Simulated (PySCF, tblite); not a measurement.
**C3H8F2Ge2Si: geometry, infrared bands and NMR shifts**

What infrared bands and NMR shifts should C3H8F2Ge2Si (`F[SiH](F)CC#[C][GeH2][GeH3]`) show?

Computed with tblite 0.8.0 and PySCF 2.14.0, with density-fitted response routines of our own, on a single molecule in the gas phase. Atoms count from 0, in the outputs and in this text.

### 1 Starting geometry

16 atoms, charge 0, multiplicity 1; geometry from: force field or distance geometry start.

Bonds of the start (Å): F0–Si1 1.67, Si1–F2 1.69, Si1–C3 1.87, C3–C4 1.47, C4–C5 1.20, C5–Ge6 1.90, Ge6–Ge7 2.40, Si1–H8 1.48, C3–H9 1.11, C3–H10 1.10, Ge6–H11 1.55, Ge6–H12 1.54, Ge7–H13 1.55, Ge7–H14 1.55, Ge7–H15 1.56.

### 2 Geometry optimisation with GFN2-xTB

Job settings and geometry (Å):

```
{"job": {"kind": "relax", "xc": "GFN2-xTB", "basis": "xTB"}, "charge": 0, "multiplicity": 1}
F     -4.444900    -1.080200    -1.052200
Si    -2.841300    -0.910500    -0.612200
F     -1.928600    -2.177200    -1.272100
C     -2.182100     0.729200    -1.228800
C     -0.782200     0.870000    -0.815300
C      0.367300     0.991300    -0.496800
Ge     2.183700     1.173500     0.022200
Ge     2.896200    -0.847600     1.095100
H     -2.722700    -0.967800     0.864400
H     -2.784100     1.545900    -0.778600
H     -2.260400     0.754300    -2.328200
H      2.319200     2.350900     1.018400
H      3.053200     1.431500    -1.216400
H      4.377100    -0.719100     1.518800
H      2.737500    -2.025200     0.100700
H      2.004500    -1.110000     2.350600
```

Command:

```console
$ OMP_NUM_THREADS=1 python probes_run.py task.json out
```

This one command runs all jobs of the session in turn.

**Question.** This job is followed by: GFN2-xTB harmonic vibrations, gas phase; GIAO PBE0/pcSseg-1 NMR shielding, non-relativistic, gas phase. What will the session give for the following? strongest single infrared mode (GFN2-xTB); zero-point energy (GFN2-xTB); 13C shifts against TMS (PBE0/pcSseg-1); 1H shifts against TMS (PBE0/pcSseg-1, means over atoms taken as alike); 19F shifts against CFCl3 (PBE0/pcSseg-1, means over atoms taken as alike); 29Si shifts against TMS (PBE0/pcSseg-1); 73Ge shifts against GeMe4 (PBE0/pcSseg-1).

**Answer**, as computed:

| quantity | value |
| --- | --- |
| strongest single infrared mode (GFN2-xTB) | 2026 cm⁻¹, 586 km/mol |
| zero-point energy (GFN2-xTB) | 54.3 kcal/mol |
| 13C shifts against TMS (PBE0/pcSseg-1) | 109.0, 81.9, 10.3 ppm |
| 1H shifts against TMS (PBE0/pcSseg-1, means over atoms taken as alike) | 4.98, 4.26, 3.30, 2.20 ppm |
| 19F shifts against CFCl3 (PBE0/pcSseg-1, means over atoms taken as alike) | -154.8 ppm |
| 29Si shifts against TMS (PBE0/pcSseg-1) | -13.1 ppm |
| 73Ge shifts against GeMe4 (PBE0/pcSseg-1) | -281, -347 ppm |

What this shows: Over 51 steps the energy fell by 0.473 eV; of the close pairs, Si1–F2 changed most, 1.695 to 1.597 Å. The lowest mode is slightly imaginary (19i cm⁻¹), a soft motion within the noise of the Hessian, so the minimum is not strictly shown. The strongest single mode, at 2026 cm⁻¹, moves mainly H15 and H13. GFN2-xTB is a fitted tight-binding method: band positions and strengths are rough. Its intensities can rank the bands wrongly. At PBE0/pcSseg-1: The largest span, 287 ppm, is at C4, where the paramagnetic term is -195 ppm. Spin-orbit coupling is left out, which matters for shieldings and couplings at and beside the heavy atoms.

Wall-clock with 16 atoms in the input: PBE0/pcSseg-1 NMR shielding in PySCF, 85 s, on one thread of Arm Neoverse N1. The hosts were shared with other jobs, which can slow a run.
